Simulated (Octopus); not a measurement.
# A workflow on CBr2Cl2 (dibromodichloromethane), part 2 of 4

Octopus 16.4. The steps go on from the part before.

**3. The triplet: energy and gradient at UPZ81 LDA (scalar, in the pseudopotentials, pseudodojo_pbe potentials, box margin 4 angstrom, extra states 1, grid spacing 0.221 angstrom, mix field default) (run 2)**

Input file geometry.xyz:

```xyz
5

Cl     0.565920    -0.917160     1.419960
C     -0.019580    -0.000060     0.042560
Cl    -1.446880     0.914840     0.497160
Br    -0.464880    -1.216860    -1.401740
Br     1.365420     1.219240    -0.557940
```

Started as:

```console
$ OMP_NUM_THREADS=1 octopus > gs.log
```

The program printed:

```text
Version                : 16.4
************************** Calculation Mode **************************
Input: [CalculationMode = gs]
Input: [SpinComponents = polarized]
******************************* Space ********************************
Octopus will run in 3 dimension(s).
Octopus will treat the system as periodic in 0 dimension(s).
Input: [AllElectronType = no]
Input: [PseudopotentialSet = pseudodojo_pbe]
Reading Coordinates from geometry.xyz
****************************** Species *******************************
  Species 'Cl'
    type             : pseudopotential
    file format      : UPF2
    valence charge   : 7.0
    atomic number    :  17
    form on file     : kleinman-bylander
    lmax             : 2
    llocal           : -1
    projectors per l : 2
    total projectors : 6
    application form : kleinman-bylander
    orbitals         :  4
    bound orbitals   :  4
  Species 'C'
    type             : pseudopotential
    file format      : UPF2
    valence charge   : 4.0
    atomic number    :   6
    form on file     : kleinman-bylander
    lmax             : 1
    llocal           : -1
    projectors per l : 2
    total projectors : 4
    application form : kleinman-bylander
    orbitals         :  4
    bound orbitals   :  4
  Species 'Br'
    type             : pseudopotential
    file format      : UPF2
    valence charge   : 7.0
    atomic number    :  35
    form on file     : kleinman-bylander
    lmax             : 2
    llocal           : -1
    projectors per l : 2
    total projectors : 6
    application form : kleinman-bylander
    orbitals         :  4
    bound orbitals   :  4
***************************** Symmetries *****************************
Symmetry elements :
Symmetry group    : C1
Input: [CurvMethod = curv_affine]
Input: [DerivativesStencil = stencil_star]
Input: [SymmetrizeDensity = no]
******************************* States *******************************
Total electronic charge  =       32.000
Number of states         =       17
States block-size        =        4
************************** Parallelization ***************************
Info: Octopus will run in *serial*
******************************** Grid ********************************
Simulation Box:
  Type = minimum
  Radius  [A] =   4.000
Main mesh:
  Spacing [A] = ( 0.221, 0.221, 0.221)    volume/point [A^3] =      0.01079
  # inner mesh =      55219
  # total mesh =      83765
  Grid Cutoff [eV] =   769.906690    Grid Cutoff [Ry] =    56.587103
Input: [StatesPack = yes]
** Warning:
**   The XCFunctional that you selected does not match the one used
**   to generate the pseudopotentials.
Input: [StatesOrthogonalization = cholesky_serial]
**************************** Theory Level ****************************
Input: [TheoryLevel = kohn_sham]
Exchange-correlation:
  Exchange
    Slater exchange (LDA)
  Correlation
    Perdew & Zunger (Modified) (LDA)
****************************** Hartree *******************************
Input: [DressedOrbitals = no]
The chosen Poisson solver is 'interpolating scaling functions'
Input: [FilterPotentials = filter_TS]
Info: Pseudopotential for Cl
  Radii for localized parts:
    local part     =  1.2 A
    non-local part =  1.4 A
    orbitals       =  4.2 A
Info: Pseudopotential for C
  Radii for localized parts:
    local part     =  1.2 A
    non-local part =  1.0 A
    orbitals       =  4.8 A
Info: Pseudopotential for Br
  Radii for localized parts:
    local part     =  1.2 A
    non-local part =  1.5 A
    orbitals       =  4.5 A
Input: [RelativisticCorrection = non_relativistic]
Input: [DFTULevel = dft_u_none]
Input: [MagneticConstrain = 0]
****************** Approximate memory requirements *******************
Mesh
  global  :       0.6 MiB
  local   :       2.6 MiB
  total   :       3.2 MiB
States
  real    :      21.7 MiB (par_kpoints + par_states + par_domains)
  complex :      43.5 MiB (par_kpoints + par_states + par_domains)
Info: Generating external potential
      done.
Input: [InteractionTiming = timing_exact]
Info: Octopus initialization completed.
Info: Starting calculation mode.
Info: Allocating ground state wave-functions
      Block       1 contains       4 states:       1 -       4
      Block       2 contains       4 states:       5 -       8
      Block       3 contains       4 states:       9 -      12
      Block       4 contains       4 states:      13 -      16
      Block       5 contains       1 states:      17 -      17
Info: Ground-state allocation done.
**************************** Eigensolver *****************************
Input: [Eigensolver = cg]
Input: [Preconditioner = pre_filter]
Input: [PreconditionerFilterFactor = 0.5000]
Input: [SubspaceDiagonalization = standard]
Input: [MixField = potential] (what to mix during SCF cycles)
Input: [MixingScheme = broyden]
Info: Mixing uses    4 steps and restarts after   20 steps.
Input: [LCAOStart = lcao_states]
Input: [LCAOScaleFactor = 1.000]
Input: [LCAOMaximumOrbitalRadius = 10.58 A]
Info: Double-precision storage for     8 extra orbitals will be allocated.
Input: [GuessMagnetDensity = ferromagnetic]
Info: Unnormalized total charge =     32.002753
Info: Renormalized total charge =     32.000000
Total Magnetic Moment:
 mz =   5.995118
Local Magnetic Moments (sphere radius [A] =   0.878):
 Ion                    mz
   1        Cl       0.527230
   2         C       1.147303
   3        Cl       0.532947
   4        Br       0.346786
   5        Br       0.349122
Info: Setting up Hamiltonian.
Info: Performing initial LCAO calculation with     20 orbitals.
Info: Getting Hamiltonian matrix elements.
Eigenvalues [eV]
 #st  Spin   Eigenvalue      Occupation
   1   up   -24.903990       1.000000
   1   dn   -23.515906       1.000000
   2   up   -22.324318       1.000000
   2   dn   -21.270099       1.000000
   3   up   -21.593574       1.000000
   3   dn   -20.673378       1.000000
   4   up   -21.211556       1.000000
   4   dn   -20.368943       1.000000
   5   up   -16.195499       1.000000
   5   dn   -14.818424       1.000000
   6   up   -12.852708       1.000000
   6   dn   -11.568601       1.000000
   7   up   -12.624284       1.000000
   7   dn   -11.368405       1.000000
   8   up   -12.465815       1.000000
   8   dn   -11.240513       1.000000
   9   up    -9.630037       1.000000
   9   dn    -8.832338       1.000000
  10   up    -9.621558       1.000000
  10   dn    -8.796262       1.000000
  11   up    -8.985166       1.000000
  11   dn    -8.159941       1.000000
  12   up    -8.798438       1.000000
  12   dn    -7.913042       1.000000
  13   up    -8.625768       1.000000
  13   dn    -7.874832       1.000000
  14   up    -8.105943       1.000000
  14   dn    -7.358867       1.000000
  15   up    -7.921008       1.000000
  15   dn    -7.195137       1.000000
  16   up    -7.743454       1.000000
  16   dn    -7.041470       0.000000
  17   up    -2.814895       1.000000
  17   dn    -1.328399       0.000000
Info: Ground-state restart information will be written to 'restart/gs'.
Info: SCF using real wavefunctions.
Info: Starting SCF iteration.
*********************** SCF CYCLE ITER #    1 ************************
 etot  = -1.91379226E+03 abs_ev   =  5.79E+00 rel_ev   =  1.40E-02
 ediff =        7.03E+01 abs_dens =  4.65E+00 rel_dens =  1.45E-01
Converged eigenvectors: 0
#  State  Spin  Eigenvalue [eV]  Occupation    Error
      1    up      -25.149834    1.000000   ( 3.3E-02)
      1    dn      -23.701463    1.000000   ( 3.0E-02)
      2    up      -22.443094    1.000000   ( 3.2E-02)
      3    up      -21.676244    1.000000   ( 2.4E-02)
      2    dn      -21.354036    1.000000   ( 2.8E-02)
      4    up      -21.279957    1.000000   ( 2.2E-02)
      3    dn      -20.730136    1.000000   ( 2.1E-02)
      4    dn      -20.415422    1.000000   ( 1.8E-02)
  [output of 14 eigenvalues skipped: maximum error = 4.0E-02]
     13    up       -8.755082    1.000000   ( 2.2E-02)
     11    dn       -8.269625    1.000000   ( 2.5E-02)
     14    up       -8.138859    1.000000   ( 1.3E-02)
     12    dn       -8.038192    1.000000   ( 2.7E-02)
     13    dn       -7.989993    1.000000   ( 2.2E-02)
     15    up       -7.945036    1.000000   ( 1.1E-02)
     16    up       -7.766047    1.000000   ( 1.3E-02)
     14    dn       -7.387688    1.000000   ( 1.2E-02)
     15    dn       -7.219028    1.000000   ( 1.0E-02)
     16    dn       -7.065673    0.000000   ( 1.0E-02)
     17    up       -3.786276    1.000000   ( 8.5E-02)
     17    dn       -2.597843    0.000000   ( 7.9E-02)
                                                                 ^
Total Magnetic Moment:
 mz =   2.000000
Local Magnetic Moments (sphere radius [A] =   0.878):
 Ion                    mz
   1        Cl       0.066242
   2         C       0.403848
   3        Cl       0.068063
   4        Br       0.245246
   5        Br       0.249708
*********************** SCF CYCLE ITER #    2 ************************
 etot  = -1.91028718E+03 abs_ev   =  4.13E+00 rel_ev   =  1.01E-02
 ediff =        1.29E-01 abs_dens =  7.13E-01 rel_dens =  2.23E-02
Converged eigenvectors: 0
#  State  Spin  Eigenvalue [eV]  Occupation    Error
      1    dn      -24.305351    1.000000   ( 7.2E-03)
      1    up      -24.104661    1.000000   ( 9.1E-03)
      2    dn      -21.645829    1.000000   ( 6.6E-03)
      2    up      -21.325826    1.000000   ( 4.8E-03)
      3    up      -21.262705    1.000000   ( 8.4E-03)
      4    up      -21.207247    1.000000   ( 8.0E-03)
      3    dn      -21.155814    1.000000   ( 4.1E-03)
      4    dn      -20.908534    1.000000   ( 5.6E-03)
  [output of 14 eigenvalues skipped: maximum error = 3.0E-02]
     12    up       -8.455699    1.000000   ( 1.8E-02)
     13    up       -8.396756    1.000000   ( 2.2E-02)
     12    dn       -8.331594    1.000000   ( 6.3E-03)
     13    dn       -8.325824    1.000000   ( 4.7E-03)
     14    up       -7.797233    1.000000   ( 1.2E-02)
     14    dn       -7.674182    1.000000   ( 2.6E-03)
     15    dn       -7.564986    1.000000   ( 2.1E-03)
     15    up       -7.521695    1.000000   ( 4.6E-03)
     16    up       -7.504414    1.000000   ( 7.3E-03)
     16    dn       -7.336582    0.000000   ( 2.2E-03)
     17    up       -3.381409    1.000000   ( 1.7E-02)
     17    dn       -3.128839    0.000000   ( 1.6E-02)
                                                                    ^
Total Magnetic Moment:
 mz =   2.000000
Local Magnetic Moments (sphere radius [A] =   0.878):
 Ion                    mz
   1        Cl       0.062967
   2         C       0.241714
   3        Cl       0.064382
   4        Br       0.257208
   5        Br       0.262149
[eigenvalue tables of the cycles between left out]
*********************** SCF CYCLE ITER #    3 ************************
 etot  = -1.89774359E+03 abs_ev   =  2.52E+00 rel_ev   =  6.19E-03
 ediff =        4.61E-01 abs_dens =  4.15E-01 rel_dens =  1.30E-02
*********************** SCF CYCLE ITER #    4 ************************
 etot  = -1.90078283E+03 abs_ev   =  8.58E-01 rel_ev   =  2.11E-03
 ediff =        1.12E-01 abs_dens =  2.06E-01 rel_dens =  6.44E-03
*********************** SCF CYCLE ITER #    5 ************************
 etot  = -1.90052076E+03 abs_ev   =  2.09E-01 rel_ev   =  5.13E-04
 ediff =        9.63E-03 abs_dens =  3.24E-01 rel_dens =  1.01E-02
*********************** SCF CYCLE ITER #    6 ************************
 etot  = -1.90000873E+03 abs_ev   =  1.16E-02 rel_ev   =  2.84E-05
 ediff =        1.88E-02 abs_dens =  2.13E-01 rel_dens =  6.64E-03
*********************** SCF CYCLE ITER #    7 ************************
 etot  = -1.89856799E+03 abs_ev   =  1.72E-01 rel_ev   =  4.23E-04
 ediff =        5.29E-02 abs_dens =  1.38E+00 rel_dens =  4.30E-02
*********************** SCF CYCLE ITER #    8 ************************
 etot  = -1.89878105E+03 abs_ev   =  3.15E-01 rel_ev   =  7.71E-04
 ediff =        7.83E-03 abs_dens =  3.52E-01 rel_dens =  1.10E-02
*********************** SCF CYCLE ITER #    9 ************************
 etot  = -1.89889737E+03 abs_ev   =  6.69E-02 rel_ev   =  1.64E-04
 ediff =        4.27E-03 abs_dens =  9.69E-02 rel_dens =  3.03E-03
*********************** SCF CYCLE ITER #   10 ************************
 etot  = -1.90048322E+03 abs_ev   =  7.09E-02 rel_ev   =  1.74E-04
 ediff =        5.83E-02 abs_dens =  5.32E-01 rel_dens =  1.66E-02
*********************** SCF CYCLE ITER #   11 ************************
 etot  = -1.90149345E+03 abs_ev   =  6.43E-02 rel_ev   =  1.58E-04
 ediff =        3.71E-02 abs_dens =  1.15E+00 rel_dens =  3.60E-02
*********************** SCF CYCLE ITER #   12 ************************
 etot  = -1.90208178E+03 abs_ev   =  1.15E-01 rel_ev   =  2.81E-04
 ediff =        2.16E-02 abs_dens =  1.98E-01 rel_dens =  6.18E-03
[... 96 further cycles ...]
*********************** SCF CYCLE ITER #  109 ************************
 etot  = -1.89818298E+03 abs_ev   =  3.49E-02 rel_ev   =  8.56E-05
 ediff =        1.39E-02 abs_dens =  1.85E-01 rel_dens =  5.79E-03
*********************** SCF CYCLE ITER #  110 ************************
 etot  = -1.89848691E+03 abs_ev   =  6.99E-03 rel_ev   =  1.71E-05
 ediff =        1.12E-02 abs_dens =  2.40E-01 rel_dens =  7.51E-03
*********************** SCF CYCLE ITER #  111 ************************
 etot  = -1.90163011E+03 abs_ev   =  5.17E-02 rel_ev   =  1.27E-04
 ediff =        1.16E-01 abs_dens =  1.21E+00 rel_dens =  3.78E-02
*********************** SCF CYCLE ITER #  112 ************************
 etot  = -1.90143094E+03 abs_ev   =  1.86E-03 rel_ev   =  4.55E-06
 ediff =        7.32E-03 abs_dens =  2.00E-01 rel_dens =  6.26E-03
*********************** SCF CYCLE ITER #  113 ************************
 etot  = -1.89974608E+03 abs_ev   =  2.09E-02 rel_ev   =  5.13E-05
 ediff =        6.19E-02 abs_dens =  1.27E+00 rel_dens =  3.97E-02
*********************** SCF CYCLE ITER #  114 ************************
 etot  = -1.90107008E+03 abs_ev   =  1.80E-02 rel_ev   =  4.40E-05
 ediff =        4.87E-02 abs_dens =  4.50E-01 rel_dens =  1.41E-02
*********************** SCF CYCLE ITER #  115 ************************
 etot  = -1.90164206E+03 abs_ev   =  2.56E-04 rel_ev   =  6.27E-07
 ediff =        2.10E-02 abs_dens =  3.78E-01 rel_dens =  1.18E-02
*********************** SCF CYCLE ITER #  116 ************************
 etot  = -1.90159111E+03 abs_ev   =  1.07E-03 rel_ev   =  2.61E-06
 ediff =        1.87E-03 abs_dens =  5.14E-02 rel_dens =  1.61E-03
*********************** SCF CYCLE ITER #  117 ************************
 etot  = -1.90128627E+03 abs_ev   =  1.43E-03 rel_ev   =  3.50E-06
 ediff =        1.12E-02 abs_dens =  2.19E-01 rel_dens =  6.83E-03
*********************** SCF CYCLE ITER #  118 ************************
 etot  = -1.90018449E+03 abs_ev   =  1.66E-02 rel_ev   =  4.07E-05
 ediff =        4.05E-02 abs_dens =  4.51E-01 rel_dens =  1.41E-02
*********************** SCF CYCLE ITER #  119 ************************
 etot  = -1.90186839E+03 abs_ev   =  1.81E-02 rel_ev   =  4.44E-05
 ediff =        6.19E-02 abs_dens =  7.94E-01 rel_dens =  2.48E-02
Converged eigenvectors: 0
#  State  Spin  Eigenvalue [eV]  Occupation    Error
      1    up      -24.247247    1.000000   ( 3.5E-04)
      1    dn      -23.985486    1.000000   ( 2.1E-04)
      2    up      -21.558066    1.000000   ( 7.6E-04)
      2    dn      -21.384274    1.000000   ( 4.1E-04)
      3    up      -21.372900    1.000000   ( 1.7E-03)
      4    up      -21.260972    1.000000   ( 5.4E-04)
      3    dn      -21.009941    1.000000   ( 1.1E-03)
      4    dn      -20.818759    1.000000   ( 2.8E-04)
  [output of 14 eigenvalues skipped: maximum error = 1.2E-03]
     13    up       -8.489904    1.000000   ( 1.1E-03)
     11    dn       -8.367885    1.000000   ( 4.1E-04)
     12    dn       -8.264920    1.000000   ( 5.7E-04)
     13    dn       -8.165910    1.000000   ( 4.0E-04)
     14    up       -7.878437    1.000000   ( 8.9E-04)
     15    up       -7.644746    1.000000   ( 9.6E-04)
     16    up       -7.622672    1.000000   ( 6.8E-04)
     14    dn       -7.448455    1.000000   ( 4.5E-04)
     15    dn       -7.374547    1.000000   ( 5.4E-04)
     16    dn       -7.361532    0.000000   ( 5.7E-04)
     17    up       -3.456867    1.000000   ( 3.0E-04)
     17    dn       -2.955721    0.000000   ( 2.4E-04)
                                                                   ^
Total Magnetic Moment:
 mz =   2.000000
Local Magnetic Moments (sphere radius [A] =   0.878):
 Ion                    mz
   1        Cl       0.074728
   2         C       0.256312
   3        Cl       0.100549
   4        Br       0.237461
   5        Br       0.242564
*********************** SCF CYCLE ITER #  120 ************************
 etot  = -1.90188616E+03 abs_ev   =  7.47E-03 rel_ev   =  1.83E-05
 ediff =        6.53E-04 abs_dens =  1.33E-01 rel_dens =  4.14E-03
Converged eigenvectors: 0
#  State  Spin  Eigenvalue [eV]  Occupation    Error
      1    up      -24.246512    1.000000   ( 5.4E-05)
      1    dn      -23.984704    1.000000   ( 3.8E-05)
      2    up      -21.556013    1.000000   ( 1.2E-04)
      2    dn      -21.382552    1.000000   ( 6.1E-05)
      3    up      -21.373396    1.000000   ( 8.1E-05)
      4    up      -21.262550    1.000000   ( 9.0E-05)
      3    dn      -21.010355    1.000000   ( 5.6E-05)
      4    dn      -20.819984    1.000000   ( 2.7E-05)
  [output of 14 eigenvalues skipped: maximum error = 1.9E-04]
     13    up       -8.490010    1.000000   ( 1.7E-04)
     11    dn       -8.367521    1.000000   ( 9.2E-05)
     12    dn       -8.265100    1.000000   ( 8.7E-05)
     13    dn       -8.165584    1.000000   ( 6.3E-05)
     14    up       -7.880235    1.000000   ( 1.8E-04)
     15    up       -7.644041    1.000000   ( 8.2E-05)
     16    up       -7.621216    1.000000   ( 6.9E-05)
     14    dn       -7.447868    1.000000   ( 1.0E-04)
     15    dn       -7.374649    1.000000   ( 1.2E-04)
     16    dn       -7.362490    0.000000   ( 6.5E-05)
     17    up       -3.457319    1.000000   ( 1.1E-04)
     17    dn       -2.955894    0.000000   ( 8.9E-05)
                                                                   ^
Total Magnetic Moment:
 mz =   2.000000
Local Magnetic Moments (sphere radius [A] =   0.878):
 Ion                    mz
   1        Cl       0.084848
   2         C       0.256319
   3        Cl       0.089372
   4        Br       0.237555
   5        Br       0.243967
Info: restarting mixing.
** Warning:
**   Some of the states are not fully converged!
** Warning:
**   SCF *not* converged after  120 iterations.
Info: Number of matrix-vector products:      72303
Octopus emitted 3 warnings.
```

Wall time 98 s (1 thread of AMD EPYC 9R45 (Zen 5), shared host); peak memory 0.1 GiB.

No converged result was reached.

(Continued in part 3 of 4.)
